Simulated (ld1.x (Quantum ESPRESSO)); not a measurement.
# Ho, PAW: a sweep of the rcutus of the p waves, part 2 of 2

Aim: generate and test one potential in full, then change the rcutus of the p waves and see what happens to hardness, ghosts and transferability.

ld1.x (Quantum ESPRESSO) 7.5; first potential PBE, scalar-relativistic. Earlier steps stand in the parts before.

### Step 6. Now with rcutus of the p waves (bohr) = 4

File Ho.in:

```
 &input
   title='Ho', zed=67., rel=1, dft='PBE', iswitch=3,
   config='[Xe] 4f10 5d1 6s2 6p0',
   nld=3, rlderiv=4.35, eminld=-6.0, emaxld=5.0, deld=0.02
 /
 &inputp
   pseudotype=3, lpaw=.true., tm=.true., lloc=-1, rcloc=2.70,
   nlcc=.false.,
   which_augfun='BESSEL', rmatch_augfun=1.20,
   file_pseudopw='Ho.UPF', file_wfcaegen='ae.wfc', file_wfcncgen='nc.wfc', file_beta='beta', file_chi='chi', file_wfcusgen='us.wfc'
 /
6
5S  1  0   2.00   0.00  1.60  1.95  0.0
6S  2  0   2.00   0.00  1.60  1.95  0.0
5P  2  1   6.00   0.00  2.35  4.00  0.0
6P  3  1   0.00   0.00  2.35  4.00  0.0
5D  3  2   1.00   0.00  1.80  2.50  0.0
5D  3  2   0.00   0.15  1.80  2.50  0.0
 &test
   configts(1)='5s2 5p6 5d1 6s2 6p0'
 /
```

Run with:

```bash
$ ld1.x < Ho.in > Ho.out
```

What the program wrote to Ho.out (without the banner and most projector matrices):

```text
     Program LD1 v.7.5
     [... all-electron run as in step 2 ...]


     --------------------- Generating PAW atomic setup --------------------

      Generating local potential from pseudized AE potential:
      Matching radius rcloc =   2.7000

      Local pseudo, rcloc= 2.706 Estimated cut-off energy=     3.36 Ry

      Computing core charge for PAW:

       r > 0.98 : true rho core
       r < 0.98 : rho core = a sin(br)/r    a=  23.25  b=   2.69

      Integrated core pseudo-charge :  12.28
      Wfc-us  5S rcutus= 1.955  Estimated cut-off energy=    14.31 Ry
      Wfc-us  6S rcutus= 1.955  Estimated cut-off energy=    28.53 Ry
      Wfc-us  5P rcutus= 4.036  Estimated cut-off energy=     5.72 Ry
      Wfc-us  6P rcutus= 4.036  Estimated cut-off energy=     4.50 Ry
      Wfc-us  5D rcutus= 2.510  Estimated cut-off energy=    17.97 Ry
      Wfc-us  5D rcutus= 2.510  Estimated cut-off energy=    19.00 Ry

     Required augmentation: BESSEL   radius:    1.200000
     Suggested rho cutoff for augmentation:  68.88 Ry

     Estimated PAW energy = -602.486182 Ryd

     The PAW screened D coefficients
     0.87726     0.65177     0.00000     0.00000     0.00000     0.00000
     0.65177     0.18015     0.00000     0.00000     0.00000     0.00000
     0.00000     0.00000    -2.06220    -0.13275     0.00000     0.00000
     0.00000     0.00000    -0.13275     0.13436     0.00000     0.00000
     0.00000     0.00000     0.00000     0.00000    -0.24845    -0.18480
     0.00000     0.00000     0.00000     0.00000    -0.18480    -0.13619

     The PAW descreened D coefficients (US)
    -0.60561    -0.63998     0.00000     0.00000     0.00000     0.00000
    -0.63998    -0.45552     0.00000     0.00000     0.00000     0.00000
     0.00000     0.00000    11.33279     1.78671     0.00000     0.00000
     0.00000     0.00000     1.78671    -0.41531     0.00000     0.00000
     0.00000     0.00000     0.00000     0.00000     0.72964     0.60187
     0.00000     0.00000     0.00000     0.00000     0.60187     0.49429

     ------------------- End of pseudopotential generation -------------------

     [... all-electron run as in step 2 ...]


     Computing logarithmic derivative in   4.32355

       Warning: n=3, l=1 expected 1 nodes, found 0
       Setting wfc to zero for this iteration
       (This warning will only be printed once per wavefunction)

       Zero norm: self consistency problem; state:  5 (l=  1, j=0.0)
     Computing logarithmic derivative in   4.32355
     Computing the partial wave expansion
     R is outside the sphere for l=    0 j= 0.00
     R is outside the sphere for l=    0 j= 0.00
     R is outside the sphere for l=    1 j= 0.00
     R is outside the sphere for l=    1 j= 0.00
     R is outside the sphere for l=    2 j= 0.00
     R is outside the sphere for l=    2 j= 0.00

     ---------------------- Testing the pseudopotential ----------------------

     Ho
     scalar relativistic calculation

     atomic number is 67.00   valence charge is 11.00
     dft = SLA  PW   PBX  PBC   lsd =0 sic =0 latt =0  beta=0.20 tr2=1.0E-14
     mesh =1265 r(mesh) =  99.01857 xmin = -7.00 dx = 0.01250

     n l     nl             e AE (Ry)        e PS (Ry)    De AE-PS (Ry)
     1 0     5S   1( 2.00)       -3.99898       -3.99894       -0.00004
     2 1     5P   1( 6.00)       -2.14129       -2.14124       -0.00005
     3 2     5D   1( 1.00)       -0.16162       -0.16160       -0.00002
     2 0     6S   1( 2.00)       -0.31880       -0.31879       -0.00001
     3 1     6P   1( 0.00)       -0.09792       -0.09792        0.00000

     eps = 1.9E-16  iter =  6

     Etot =  -25232.365668 Ry,  -12616.182834 Ha, -343303.824040 eV
     Etotps =  -602.486175 Ry,    -301.243087 Ha,   -8197.242007 eV

     Ekin =     156.803798 Ry,      78.401899 Ha,    2133.424359 eV
     Encl =    -278.379445 Ry,    -139.189722 Ha,   -3787.545294 eV
     Ehrt =      58.830768 Ry,      29.415384 Ha,     800.433377 eV
     Ecxc =    -539.741297 Ry,    -269.870648 Ha,   -7343.554449 eV

     ---------------------- End of pseudopotential test ----------------------
```

It took 1.9 s on 1 thread, shared host. This counts the later configuration tests of the new file too.

The new file went through the configuration test as well (its log is not shown).

2 tests gave no usable energy difference (5s2 5p5 5d1 6s2 6p0; 5s2 5p6 5d1 6s0 6p1); the test run stopped with "negative rho".

Excitation and ionisation energies from 5s2 5p6 5d1 6s2 6p0, with the error of the potential. A star marks tests that logged a warning.

| valence configuration | charge | ΔE all-electron (eV) | error AE − PS (meV) |
| --- | --- | --- | --- |
| 5s2 5p6 5d1 6s1 6p0 * | +1 | 6.941 | +0.6 |
| 5s2 5p6 5d1 6s0 6p0 | +2 | 19.538 | -5.2 |
| 5s2 5p6 5d0 6s0 6p0 * | +3 | 39.477 | -157 |
| 5s2 5p6 5d2 6s1 6p0 | 0 | 2.284 | -5.0 |
| 5s2 5p6 5d1 6s1.5 6p0 | +0.5 | 2.804 | -0.7 |

With this change the loose cutoff stays at 18 Ry, the largest error in the tests that it solved is -157 meV (5s2 5p6 5d0 6s0 6p0) and there is no bound ghost.

### Step 7. All runs side by side

This closing draws on all 2 parts.

Cutoffs, loose and tight: the cutoffs (Ry, on a coarse ladder) from which the occupation-weighted sum of valence levels, in a spherical-Bessel basis at the reference potential, stays within 10 and 1 mRy of its value at 400 Ry; empty and scattering waves don't count. The number of plane waves in a given cell goes as the cutoff to the power 3/2; it is given for the loose cutoff, relative to the first potential. Test errors are all-electron less pseudo. The phase difference is the largest within 1 Ry of zero, over the channels with partial waves.

| rcutus of the p waves (bohr) | outcome | cutoff, loose | cutoff, tight | plane waves, relative | bound ghosts | largest test error (meV) | phase difference near zero (rad) | lowest overlap eigenvalue (Bessel basis) |
| --- | --- | --- | --- | --- | --- | --- | --- | --- |
| 3.58 (first) | generated | 18 Ry | 25 Ry | 1.00 | none | -149 (1 test unsolved) | 0.012 | 0.159 |
| 4 | generated | 18 Ry | 25 Ry | 1.00 | none | -157 (2 tests unsolved) | 0.010 | 0.159 |

The loose cutoff is 18 Ry at 3.58 and 18 Ry at 4.

The first potential by itself. The worst unpolarised test, 5s2 5p6 5d0 6s0 6p0, is off by 149 meV on 39.5 eV; by total energies transferability rates as poor. Of the tests 1 gave no usable energy difference, which is a warning in itself. It counts as soft on the atom at that tolerance, with 18 Ry needed at the looser tolerance. The slowest occupied level is 6s: taken alone it needs 21 Ry to come within 1 mRy, against 15 Ry for 5s.
